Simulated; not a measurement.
# ScGa2: a trial structure relaxed, part 2 of 3

The task: take a trial cell of ScGa2 to zero force and stress.

DFT PBE, scalar-relativistic, plane waves, PAW. The steps go on from the part before.

### Step 3. A loose first relaxation

Contents of input.yaml:

```yaml
crystal:
  lattice:
    - [4.93864641, 0.0, 0.0]
    - [0.0, 4.93864641, 0.0]
    - [0.0, 0.0, 4.69800811]
  atoms:
    - { symbol: Sc, position: [0.0, 0.0, 0.0] }
    - { symbol: Sc, position: [0.5, 0.5, 0.5] }
    - { symbol: Ga, position: [0.5, 0.0, 0.56705046] }
    - { symbol: Ga, position: [0.5, 0.0, 0.06705046] }
    - { symbol: Ga, position: [0.0, 0.5, 0.93294954] }
    - { symbol: Ga, position: [0.0, 0.5, 0.43294954] }
basis:
  ecutwfc: 420
kpoints:
  mp_grid: { grid: [4, 4, 4] }
hamiltonian:
  xc: pbe
scf:
  occupations: { method: gaussian, width: 0.1 }
  lower_state_search: "off"
output:
  forces: true
  stress: true
  eigenvalues: true
relax:
  adjacent_minimum: "off"
  f_tol: 0.04
  max_steps: 70
  cell: { stress_tol: 0.4 }
```

The run is started by

```sh
$ dft run input.yaml --threads 1 --pin off --max-ram 2560MiB --backend cpu --events-out ev --progress --plain --runs-dir out
```

What it wrote:

```text
Warning: RAYON_NUM_THREADS=1 ignored (pool sized by the plan → 1); use --threads N
Engine: dft, x86_64-unknown-linux-gnu
Pseudopotentials: kind: paw
Pseudopotential: Sc, paw, valence charge 11, recommended cutoff 420 eV (normal), Sc.paw
Pseudopotential: Ga, paw, valence charge 13, recommended cutoff 420 eV (normal), Ga.paw
Functional definition: PBE
  parameter kappa = 0.804
  parameter beta = 0.06672455060314922
  exchange = pbe_x(kappa = kappa, mu = beta*pi^2/3)
  correlation = pbe_c(beta = beta)
Crystal: 6 atoms, lattice volume = 114.585 Å³
Basis set: ecut = 420 eV, 2251 PW (Γ), exchange–correlation on 72×72×64 points (8 copies of the dense FFT grid, shifted against one another)
Bands: 45, of which v1, the nominal top of the filled ones, is band 37 counted from 1 (36 counted from 0)
Symmetry: 16 space group operations
Space group: P42/nmc (ITA 137), of the structure as read, at distance tolerance 4.9e-5 Å
k-points: 18 of 64
Non-local potential: Sc, projectors of the file, l = 0: 3, l = 1: 2, l = 2: 3, l = 3: 1
Non-local potential: Ga, projectors of the file, l = 0: 2, l = 1: 2, l = 2: 3, l = 3: 1
PAW form: soft (Blöchl's): semilocal exchange-correlation on the pseudo side does not see the compensation charge
PAW one-centre angular grid: Sc, 590 points (default); XC on 64 Gauss nodes
PAW one-centre angular grid: Ga, 590 points (default); XC on 64 Gauss nodes
Initial density: superposition of atomic densities (neutral atoms: chi_scale 0, normalization atom), corrected by the library's trained network
Initial wavefunctions: pseudopotential atomic-orbital guess
Functional: x = pbe(κ = 0.804, μ = 0.2195149727645171), c = pbe(β = 0.06672455060314922)
SCF iter   1: F=—  HF=-19401.640532 eV  |F-HF|=—  |Δ(HF+E_count)|=         —  Δρ=2.37e-3  dr2=5.74e-3  ethr=1.77e-3  ⟨swp⟩=5.7  Hψ=3273  notcnv=0
preconditioner: auto → Kerker (q_TF=auto, 2.537 Å⁻¹)  [metal: Δε(μ)=0.052 eV  Ē_g=16.067 eV  σ=0.100 eV  W_gap=0.27  n_scr=26 (ndim 8)  ℏωp=29.0 eV  f_vac=0.000  D(μ)=7.77/eV (n_scr^D=80)]
SCF iter   2: F=—  HF=-19401.640329 eV  |F-HF|=—  |Δ(HF+E_count)|=   2.03e-4  Δρ=1.44e-3  dr2=2.50e-3  ethr=7.76e-6  ⟨swp⟩=1.0  Hψ=954  notcnv=0
SCF iter   3: F=—  HF=-19401.640781 eV  |F-HF|=—  |Δ(HF+E_count)|=   4.52e-4  Δρ=4.93e-4  dr2=3.10e-4  ethr=3.37e-6  ⟨swp⟩=2.7  Hψ=1434  notcnv=0
SCF iter   4: F=—  HF=-19401.640697 eV  |F-HF|=—  |Δ(HF+E_count)|=   8.45e-5  Δρ=2.53e-4  dr2=8.99e-5  ethr=4.19e-7  ⟨swp⟩=2.0  Hψ=1292  notcnv=0
SCF iter   5: F=—  HF=-19401.640609 eV  |F-HF|=—  |Δ(HF+E_count)|=   8.80e-5  Δρ=7.00e-5  dr2=9.22e-6  ethr=1.22e-7  ⟨swp⟩=2.9  Hψ=1404  notcnv=0
SCF iter   6: F=—  HF=-19401.640611 eV  |F-HF|=—  |Δ(HF+E_count)|=   2.03e-6  Δρ=2.10e-5  dr2=6.91e-7  ethr=1.25e-8  ⟨swp⟩=2.0  Hψ=919  notcnv=0
SCF iter   7: F=-19401.640611 eV  HF=-19401.640611 eV  |F-HF|=1.06e-8  |Δ(HF+E_count)|=   1.30e-7  Δρ=5.18e-6  dr2=3.94e-8  ethr=1.35e-10  ⟨swp⟩=7.0  Hψ=3352  notcnv=0
SCF 1 converged in 7 iterations: F = -19401.640611 eV  dr2 = 3.94e-8
relax step   1: F+E_penalty+E_count = -19401.64061082 eV  Δ(F+E_penalty+E_count) = +0.000e0 eV  max|allowed force component| = 1.954e-1 eV/Å  Δτ_max = 0.0000 Å  P = +16.885 GPa  Ω = 114.585 Å³  (7 SCF iters, dr2 threshold 1.00e-7 eV, accepted)
Crystal: 6 atoms, lattice volume = 127.513 Å³
Basis set: ecut = 420 eV, 2487 PW (Γ), exchange–correlation on 72×72×64 points (8 copies of the dense FFT grid, shifted against one another)
Initial density: handed on by an earlier stage of this run
Initial wavefunctions: those handed on with the density
iter 1 solved again at ethr=2.62e-4 eV; its pass at ethr=3.10e-3 eV (dr2=1.94e-1 eV) is discarded
SCF iter   1: F=—  HF=-19402.773462 eV  |F-HF|=—  |Δ(HF+E_count)|=         —  Δρ=8.75e-3  dr2=1.95e-1  ethr=2.62e-4  ⟨swp⟩=1.1  Hψ=4246  notcnv=0
preconditioner: auto → Kerker (q_TF=auto, 2.492 Å⁻¹)  [metal: Δε(μ)=0.037 eV  Ē_g=13.211 eV  σ=0.100 eV  W_gap=0.20  n_scr=30 (ndim 8)  ℏωp=25.0 eV  f_vac=0.006  D(μ)=6.24/eV (n_scr^D=56)]
SCF iter   2: F=—  HF=-19402.739713 eV  |F-HF|=—  |Δ(HF+E_count)|=   3.37e-2  Δρ=4.22e-3  dr2=5.23e-2  ethr=2.62e-4  ⟨swp⟩=2.2  Hψ=1060  notcnv=0
SCF iter   3: F=—  HF=-19402.727899 eV  |F-HF|=—  |Δ(HF+E_count)|=   1.18e-2  Δρ=1.70e-3  dr2=4.45e-3  ethr=7.07e-5  ⟨swp⟩=2.0  Hψ=1450  notcnv=0  defer=1
SCF iter   4: F=—  HF=-19402.725599 eV  |F-HF|=—  |Δ(HF+E_count)|=   2.30e-3  Δρ=7.42e-4  dr2=5.69e-4  ethr=6.02e-6  ⟨swp⟩=2.0  Hψ=1342  notcnv=0  defer=1
SCF iter   5: F=—  HF=-19402.725637 eV  |F-HF|=—  |Δ(HF+E_count)|=   3.86e-5  Δρ=1.98e-4  dr2=1.00e-4  ethr=7.68e-7  ⟨swp⟩=2.0  Hψ=1474  notcnv=0  defer=1
SCF iter   6: F=—  HF=-19402.725639 eV  |F-HF|=—  |Δ(HF+E_count)|=   1.34e-6  Δρ=7.65e-5  dr2=1.48e-5  ethr=1.36e-7  ⟨swp⟩=3.0  Hψ=1468  notcnv=0  defer=1
SCF iter   7: F=—  HF=-19402.725641 eV  |F-HF|=—  |Δ(HF+E_count)|=   2.35e-6  Δρ=3.00e-5  dr2=1.58e-6  ethr=2.00e-8  ⟨swp⟩=3.0  Hψ=1408  notcnv=0  defer=1
SCF iter   8: F=-19402.725641 eV  HF=-19402.725641 eV  |F-HF|=2.49e-8  |Δ(HF+E_count)|=   5.97e-8  Δρ=7.67e-6  dr2=1.05e-7  ethr=8.11e-10  ⟨swp⟩=7.8  Hψ=3715  notcnv=0
SCF 2 converged in 8 iterations: F = -19402.725641 eV  dr2 = 1.05e-7
relax step   2: F+E_penalty+E_count = -19402.72564106 eV  Δ(F+E_penalty+E_count) = -1.085e0 eV  max|allowed force component| = 1.074e-1 eV/Å  Δτ_max = 0.0048 Å  P = +7.053 GPa  Ω = 127.513 Å³  energy of the carried Pulay correction = -3.508e-3 eV  (8 SCF iters, dr2 threshold 6.00e-7 eV, accepted)
Crystal: 6 atoms, lattice volume = 138.486 Å³
Basis set: ecut = 420 eV, 2665 PW (Γ), exchange–correlation on 72×72×64 points (8 copies of the dense FFT grid, shifted against one another)
iter 1 solved again at ethr=2.34e-4 eV; its pass at ethr=3.10e-3 eV (dr2=1.73e-1 eV) is discarded
SCF iter   1: F=—  HF=-19403.132740 eV  |F-HF|=—  |Δ(HF+E_count)|=         —  Δρ=8.01e-3  dr2=1.74e-1  ethr=2.34e-4  ⟨swp⟩=1.1  Hψ=4569  notcnv=0
preconditioner: auto → Kerker (q_TF=auto, 2.458 Å⁻¹)  [metal: Δε(μ)=0.024 eV  Ē_g=12.880 eV  σ=0.100 eV  W_gap=0.14  n_scr=30 (ndim 8)  ℏωp=24.0 eV  f_vac=0.010  D(μ)=4.51/eV (n_scr^D=30)]
SCF iter   2: F=—  HF=-19403.103280 eV  |F-HF|=—  |Δ(HF+E_count)|=   2.95e-2  Δρ=4.05e-3  dr2=4.83e-2  ethr=2.34e-4  ⟨swp⟩=2.0  Hψ=1028  notcnv=0
SCF iter   3: F=—  HF=-19403.093451 eV  |F-HF|=—  |Δ(HF+E_count)|=   9.83e-3  Δρ=1.38e-3  dr2=2.64e-3  ethr=6.53e-5  ⟨swp⟩=2.0  Hψ=1344  notcnv=0
SCF iter   4: F=—  HF=-19403.092067 eV  |F-HF|=—  |Δ(HF+E_count)|=   1.38e-3  Δρ=7.11e-4  dr2=6.43e-4  ethr=3.56e-6  ⟨swp⟩=3.0  Hψ=1780  notcnv=0
SCF iter   5: F=—  HF=-19403.092067 eV  |F-HF|=—  |Δ(HF+E_count)|=   5.66e-7  Δρ=2.30e-4  dr2=1.70e-4  ethr=8.69e-7  ⟨swp⟩=2.0  Hψ=1439  notcnv=0
SCF iter   6: F=—  HF=-19403.092131 eV  |F-HF|=—  |Δ(HF+E_count)|=   6.44e-5  Δρ=9.01e-5  dr2=2.45e-5  ethr=2.30e-7  ⟨swp⟩=2.0  Hψ=937  notcnv=0
SCF iter   7: F=—  HF=-19403.092134 eV  |F-HF|=—  |Δ(HF+E_count)|=   3.52e-6  Δρ=2.91e-5  dr2=2.17e-6  ethr=3.31e-8  ⟨swp⟩=2.0  Hψ=1031  notcnv=0
SCF iter   8: F=-19403.092135 eV  HF=-19403.092135 eV  |F-HF|=2.18e-8  |Δ(HF+E_count)|=   4.35e-7  Δρ=7.16e-6  dr2=1.07e-7  ethr=8.11e-10  ⟨swp⟩=7.5  Hψ=3852  notcnv=0
SCF 3 converged in 8 iterations: F = -19403.092135 eV  dr2 = 1.07e-7
relax step   3: F+E_penalty+E_count = -19403.09213491 eV  Δ(F+E_penalty+E_count) = -3.665e-1 eV  max|allowed force component| = 8.220e-2 eV/Å  Δτ_max = 0.0393 Å  P = +1.824 GPa  Ω = 138.486 Å³  energy of the carried Pulay correction = -6.207e-3 eV  (8 SCF iters, dr2 threshold 6.00e-7 eV, accepted)
[... from here on, the SCF cycles and remarks between the steps are left out ...]
relax step   4: F+E_penalty+E_count = -19403.21450263 eV  Δ(F+E_penalty+E_count) = -1.224e-1 eV  max|allowed force component| = 1.620e-1 eV/Å  Δτ_max = 0.1925 Å  P = -0.275 GPa  Ω = 142.856 Å³  energy of the carried Pulay correction = -7.218e-3 eV  (7 SCF iters, dr2 threshold 6.00e-7 eV, accepted)
relax step   5: F+E_penalty+E_count = -19403.37996561 eV  Δ(F+E_penalty+E_count) = -1.655e-1 eV  max|allowed force component| = 2.303e-1 eV/Å  Δτ_max = 0.1992 Å  P = -1.038 GPa  Ω = 143.269 Å³  energy of the carried Pulay correction = -7.312e-3 eV  (7 SCF iters, dr2 threshold 6.00e-7 eV, accepted)
relax step   6: F+E_penalty+E_count = -19403.59086207 eV  Δ(F+E_penalty+E_count) = -2.109e-1 eV  max|allowed force component| = 2.058e-1 eV/Å  Δτ_max = 0.1980 Å  P = -1.486 GPa  Ω = 142.470 Å³  energy of the carried Pulay correction = -7.130e-3 eV  (7 SCF iters, dr2 threshold 6.00e-7 eV, accepted)
relax step   7: F+E_penalty+E_count = -19403.79891846 eV  Δ(F+E_penalty+E_count) = -2.081e-1 eV  max|allowed force component| = 4.189e-2 eV/Å  Δτ_max = 0.1947 Å  P = -0.806 GPa  Ω = 138.454 Å³  energy of the carried Pulay correction = -6.199e-3 eV  (7 SCF iters, dr2 threshold 6.00e-7 eV, accepted)
relax step   8: F+E_penalty+E_count = -19404.00152599 eV  Δ(F+E_penalty+E_count) = -2.026e-1 eV  max|allowed force component| = 2.224e-1 eV/Å  Δτ_max = 0.1272 Å  P = +1.949 GPa  Ω = 130.783 Å³  energy of the carried Pulay correction = -4.338e-3 eV  (7 SCF iters, dr2 threshold 6.00e-7 eV, accepted)
relax step   9: F+E_penalty+E_count = -19404.23067891 eV  Δ(F+E_penalty+E_count) = -2.292e-1 eV  max|allowed force component| = 2.788e-1 eV/Å  Δτ_max = 0.0111 Å  P = +1.797 GPa  Ω = 129.686 Å³  energy of the carried Pulay correction = -4.062e-3 eV  (6 SCF iters, dr2 threshold 6.00e-7 eV, accepted)
relax step  10: F+E_penalty+E_count = -19404.35979579 eV  Δ(F+E_penalty+E_count) = -1.291e-1 eV  max|allowed force component| = 1.260e-1 eV/Å  Δτ_max = 0.1193 Å  P = +0.240 GPa  Ω = 131.724 Å³  energy of the carried Pulay correction = -4.572e-3 eV  (6 SCF iters, dr2 threshold 6.00e-7 eV, accepted)
relax step  11: F+E_penalty+E_count = -19404.37039073 eV  Δ(F+E_penalty+E_count) = -1.059e-2 eV  max|allowed force component| = 3.053e-3 eV/Å  Δτ_max = 0.0333 Å  P = -0.040 GPa  Ω = 132.161 Å³  energy of the carried Pulay correction = -4.680e-3 eV  (4 SCF iters, dr2 threshold 6.00e-7 eV, accepted)
relax step  12: F+E_penalty+E_count = -19404.40439602 eV  Δ(F+E_penalty+E_count) = -3.401e-2 eV  max|allowed force component| = 3.043e-3 eV/Å  Δτ_max = 0.0000 Å  P = +0.421 GPa  Ω = 132.161 Å³  stress off target by 1.09e0 GPa  SCF on the basis re-selected at this cell (its energy is not comparable with the rows above)  (6 SCF iters)
relax step  13: F+E_penalty+E_count = -19404.40971918 eV  Δ(F+E_penalty+E_count) = -5.323e-3 eV  max|allowed force component| = 1.498e-5 eV/Å  Δτ_max = 0.0008 Å  P = -0.304 GPa  Ω = 133.960 Å³  energy of the carried Pulay correction = -4.113e-4 eV  (5 SCF iters, dr2 threshold 6.00e-7 eV, accepted)
relax step  14: F+E_penalty+E_count = -19404.41176323 eV  Δ(F+E_penalty+E_count) = -2.044e-3 eV  max|allowed force component| = 4.061e-5 eV/Å  Δτ_max = 0.0000 Å  P = +0.108 GPa  Ω = 132.866 Å³  energy of the carried Pulay correction = -1.760e-4 eV  (5 SCF iters, dr2 threshold 4.59e-7 eV, accepted)
iter 1 solved again at ethr=8.62e-9 eV; its pass at ethr=3.10e-3 eV (dr2=6.38e-6 eV) is discarded
SCF iter   1: F=—  HF=-19404.410300 eV  |F-HF|=—  |Δ(HF+E_count)|=         —  Δρ=3.37e-4  dr2=3.41e-6  ethr=8.62e-9  ⟨swp⟩=3.6  Hψ=5261  notcnv=0
preconditioner: auto → LDOS  [metal: Δε(μ)=0.041 eV  Ē_g=12.532 eV  σ=0.100 eV  W_gap=0.22  n_scr=28 (ndim 8)  ℏωp=24.5 eV  f_vac=0.018  D(μ)=6.08/eV (n_scr^D=48)  β→1.0]
SCF iter   2: F=—  HF=-19404.411924 eV  |F-HF|=—  |Δ(HF+E_count)|=   1.62e-3  Δρ=9.69e-6  dr2=1.11e-7  ethr=4.61e-9  ⟨swp⟩=2.1  Hψ=1035  notcnv=0
SCF iter   3: F=—  HF=-19404.411924 eV  |F-HF|=—  |Δ(HF+E_count)|=   9.61e-8  Δρ=9.68e-6  dr2=8.61e-8  ethr=5.19e-12  ⟨swp⟩=7.2  Hψ=3643  notcnv=0
SCF iter   4: F=—  HF=-19404.411924 eV  |F-HF|=—  |Δ(HF+E_count)|=   7.23e-8  Δρ=2.43e-6  dr2=6.58e-9  ethr=1.16e-10  ⟨swp⟩=2.0  Hψ=1331  notcnv=0
SCF iter   5: F=-19404.411924 eV  HF=-19404.411924 eV  |F-HF|=4.47e-10  |Δ(HF+E_count)|=   1.19e-9  Δρ=7.02e-7  dr2=5.93e-10  ethr=5.19e-12  ⟨swp⟩=3.9  Hψ=2580  notcnv=0
SCF 15 converged in 5 iterations: F = -19404.411924 eV  dr2 = 5.93e-10
relax step  15: F+E_penalty+E_count = -19404.41192385 eV  Δ(F+E_penalty+E_count) = -1.606e-4 eV  max|allowed force component| = 3.990e-5 eV/Å  Δτ_max = 0.0000 Å  P = +0.107 GPa  Ω = 132.866 Å³  stress off target by 1.32e-1 GPa  SCF on the basis re-selected at this cell (its energy is not comparable with the rows above)  (5 SCF iters)
basis re-selected at this cell: Δ(F+E_penalty+E_count) = -1.606e-4 eV, ΔP = -0.001 GPa vs the last step (what re-selecting the basis moved, of the pressure what is left beyond the Pulay correction that the steps carried, after the strain that the cell walked since its last selection, with what the two solves' SCF thresholds leave and, on support functions, any second-order correction that the steps lacked; it is no measure of the basis error at this ecutwfc). This SCF's stress stands 1.32e-1 GPa from its target on what of the cell is left free (relax.cell.stress_tol is 4.00e-1 GPa) and its largest allowed force component is 3.99e-5 eV/Å (relax.f_tol is 4.00e-2 eV/Å): within both
SCF converged after 5 iterations
Free energy (F): -19404.411924 eV
Harris-Foulkes:  -19404.411924 eV  (|F-HF|=4.47e-10)
Internal energy: -19404.381531 eV  (E = F + TS)
E sigma→0 (E₀):  -19404.396727 eV
Entropy (-TS):   -0.030393 eV (-5.065 meV/atom)
Fermi energy:    8.251617 eV
--- Per-component energies (eV) ---
  E_band       = -556.106111
  E_kinetic    = 983.143858
  E_local      = -9655.213421  (includes V_loc(G=0)·N_el)
  E_nonlocal   = 1852.598190
  E_hartree    = 4303.322418
  E_xc         = -486.838857
  E_vxc        = -491.881735  (∫ρ·V_xc dr)
  E_paw        = -9851.248515  (= ΣΔE_a)
  E_vpaw       = -1851.396546  (= ΣTr[D̂ρ^β])
  E_aug_tail   = -0.000424  (compensation charges beyond the density's cutoff)
  E_ewald      = -6550.144780
  E_smearing   = -0.030393  (= −TS)
  E_closure    = -0.000000  (closes the sum)
  Σ components = -19404.411924   (vs F -19404.411924, Δ=0.00e0)
--- Forces (eV/Å), atoms counted from 1 ---
  atom   1  Sc     0.00000000     0.00000000     0.00000000
  atom   2  Sc    -0.00000000    -0.00000000    -0.00000000
  atom   3  Ga     0.00000000     0.00000000     0.00003990
  atom   4  Ga    -0.00000000    -0.00000000     0.00003990
  atom   5  Ga    -0.00000000    -0.00000000    -0.00003990
  atom   6  Ga     0.00000000     0.00000000    -0.00003990
  max |Σ_I F_I| component: 1.39e-17 eV/Å
--- Stress (GPa, compression-positive) ---
        0.094217       0.000000       0.000000
        0.000000       0.094217       0.000000
        0.000000       0.000000       0.132090
  P = ⅓ Tr σ = 0.1068 GPa (1.068 kbar)
--- Band table (eV; the first three rows and the last of 18) ---
  k-point 0: bands = ["-41.1993", "-41.1981", "-19.9117", "-19.8974", "-19.8471", "-19.8471", "-19.8385", "-19.8385", "-6.2806", "-6.2503", "-6.1730", "-6.1730", "-6.1682", "-6.1607", "-6.1413", "-6.1413", "-6.1353", "-6.1230", "-6.1006", "-6.0794", "-6.0326", "-6.0326", "-6.0325", "-6.0199", "-6.0144", "-6.0144", "-5.9642", "-5.9042", "-0.4453", "2.6370", "3.6898", "5.0117", "6.7810", "6.8668", "6.8668", "7.4040", "7.4040", "7.4722", "9.5246", "9.6905", "9.6905", "9.9325", "10.0987", "10.3677", "11.9109"]
  k-point 1: bands = ["-41.1992", "-41.1983", "-19.9097", "-19.8996", "-19.8459", "-19.8459", "-19.8397", "-19.8397", "-6.2330", "-6.1991", "-6.1633", "-6.1552", "-6.1528", "-6.1528", "-6.1401", "-6.1285", "-6.1230", "-6.1230", "-6.0976", "-6.0824", "-6.0535", "-6.0535", "-6.0332", "-6.0332", "-6.0306", "-6.0218", "-6.0093", "-5.9541", "-0.1460", "2.2086", "2.9077", "5.1280", "6.8638", "6.9134", "6.9134", "7.2869", "7.2869", "9.5162", "9.6340", "9.9403", "9.9894", "9.9894", "10.2279", "10.3654", "11.7548"]
  k-point 2: bands = ["-41.1987", "-41.1987", "-19.9048", "-19.9048", "-19.8428", "-19.8428", "-19.8428", "-19.8428", "-6.1517", "-6.1517", "-6.1418", "-6.1418", "-6.1199", "-6.1199", "-6.1036", "-6.1036", "-6.1036", "-6.1036", "-6.0918", "-6.0918", "-6.0784", "-6.0784", "-6.0784", "-6.0784", "-6.0742", "-6.0742", "-6.0262", "-6.0262", "0.7494", "0.7494", "3.7325", "3.7325", "7.0667", "7.0667", "7.0667", "7.0667", "8.9816", "8.9816", "9.9159", "9.9159", "10.8026", "10.8026", "10.8026", "10.8026", "11.4618"]
  k-point 17: bands = ["-41.1985", "-41.1985", "-19.9028", "-19.9028", "-19.8472", "-19.8472", "-19.8472", "-19.8472", "-6.1300", "-6.1300", "-6.1300", "-6.1300", "-6.1206", "-6.1206", "-6.1093", "-6.1093", "-6.1093", "-6.1093", "-6.1064", "-6.1064", "-6.0915", "-6.0915", "-6.0735", "-6.0735", "-6.0609", "-6.0609", "-6.0609", "-6.0609", "2.5483", "2.5483", "2.5483", "2.5483", "5.9701", "5.9701", "5.9849", "5.9849", "9.1429", "9.1429", "9.6574", "9.6574", "9.6574", "9.6574", "10.0955", "10.0955", "11.2364"]
--- Relaxed structure (13 steps of the walk, 13 accepted, 2 SCFs on fresh bases) ---
  F+E_penalty+E_count = -19404.41192385 eV   max|allowed force component| = 3.990e-5 eV/Å   (the final SCF, on the basis selected at the relaxed cell)
  cell:  # Å, volume = 132.8664 Å³
    - [4.849964232543352, 5.654495579852208e-33, -1.786901481150018e-33]
    - [5.630017244008691e-34, 4.849964232543352, 4.89566716870321e-35]
    - [-2.5148308577919243e-33, 4.657123056199608e-35, 5.648564085405192]
  atoms:
    - { symbol: Sc, position: [-1.102765522292119e-32, -5.199616209244499e-35, 1.9693151484455336e-18] }
    - { symbol: Sc, position: [0.5, 0.5, 0.5] }
    - { symbol: Ga, position: [0.5, 2.5998081046222445e-35, 0.7499977893791121] }
    - { symbol: Ga, position: [0.5, 2.5998081046222515e-35, 0.24999778937911227] }
    - { symbol: Ga, position: [5.976308316725085e-33, 0.5, 0.7500022106208877] }
    - { symbol: Ga, position: [4.223876763889461e-33, 0.5, 0.2500022106208877] }
```

It took 2.3 min on 1 thread of Intel Xeon at 2.70GHz, shared host; peak memory 0.47 GiB.

The steps of the relaxation:

```csv
step,E - E(step 1) (eV/cell),largest force component (eV/Å),pressure (GPa),volume (Å³)
1,0.0000,0.1954,16.89,114.59
2,-1.0850,0.1074,7.05,127.51
3,-1.4515,0.0822,1.82,138.49
4,-1.5739,0.1620,-0.28,142.86
5,-1.7394,0.2303,-1.04,143.27
6,-1.9503,0.2058,-1.49,142.47
7,-2.1583,0.0419,-0.81,138.45
8,-2.3609,0.2224,1.95,130.78
9,-2.5901,0.2788,1.80,129.69
10,-2.7192,0.1260,0.24,131.72
11,-2.7298,0.0031,-0.04,132.16
12,-2.7638,0.0030,0.42,132.16
13,-2.7691,0.0000,-0.30,133.96
14,-2.7712,0.0000,0.11,132.87
15,-2.7713,0.0000,0.11,132.87
```

Step 1 is the start. Steps 12, 15 each repeat the geometry before them on a plane-wave basis chosen anew, so the energy can jump there without any move.

|  | before | after | change |
| --- | --- | --- | --- |
| a (Å) | 4.939 | 4.850 | -1.8 % |
| b (Å) | 4.939 | 4.850 | -1.8 % |
| c (Å) | 4.698 | 5.649 | +20.2 % |
| volume (Å³/atom) | 19.10 | 22.14 | +16.0 % |
| shortest distance (Å) | 2.349 | 2.806 | +19.5 % |
| space group (0.01 Å) | P4_2/nmc | I4/mmm | changed |

### Step 4. Spin check on a coarse mesh

Contents of input.yaml:

```yaml
crystal:
  lattice:
    - [-2.4249821163, 2.4249821163, 2.8242820427]
    - [2.4249821163, -2.4249821163, 2.8242820427]
    - [2.4249821163, 2.4249821163, -2.8242820427]
  atoms:
    - { symbol: Sc, position: [0.0, 0.0, 0.0], spin: 1.0 }
    - { symbol: Ga, position: [0.75, 0.25, 0.5] }
    - { symbol: Ga, position: [0.25, 0.75, 0.5] }
basis:
  ecutwfc: 420
kpoints:
  mp_grid: { grid: [6, 6, 6] }
hamiltonian:
  xc: pbe
scf:
  occupations: { method: gaussian, width: 0.1 }
  lower_state_search: "off"
output:
  forces: true
  stress: true
  eigenvalues: true
  populations: true
magnetization:
  spin_polarized: true
```

The run is started by

```sh
$ dft run input.yaml --threads 1 --pin off --max-ram 2560MiB --backend cpu --events-out ev --progress --plain --runs-dir out
```

What it wrote (excerpt; [...] marks lines left out):

```text
[...]
SCF converged after 16 iterations
Magnetization: -0.0000 μB (18.5000 up, 18.5000 down)
Absolute magnetization: 0.0000 μB (∫|ρ↑−ρ↓|, with the PAW one-centre terms)
Spin contamination: 0.0000 ħ² per cell (⟨S²⟩ above its minimum at these occupations)
[...]
       -0.390548      -0.000000      -0.000000
       -0.000000      -0.390548       0.000000
        0.000000      -0.000000       0.678792
  P = ⅓ Tr σ = -0.0341 GPa (-0.341 kbar)
--- Band table (eV; the first three rows and the last of 60) ---
[... band rows left out ...]
[...]
--- Löwdin populations: 3 sites ---
  site symbol       q [e]    m [muB]
     0     Sc     10.2309    -0.0000
     1     Ga     13.3577    -0.0000
     2     Ga     13.3577    -0.0000
  spilling = 0.001452 (of n_electrons = 37.000000)
```

Run time: 9.4 s. Hardware: 1 thread of Intel Xeon at 2.70GHz, shared host; peak memory 0.41 GiB.

Per atom:

```
atom  Löwdin electrons
 Sc1             10.23
 Ga2             13.36
 Ga3             13.36
```

The same cell is solved with trial moments on Sc. The largest site moment that stays is 0.00 μB and the cell's total 0.00 μB. The workflow keeps spin only above 0.25 μB on a site, so the next run goes without spin.

[end of part 2 of 3]
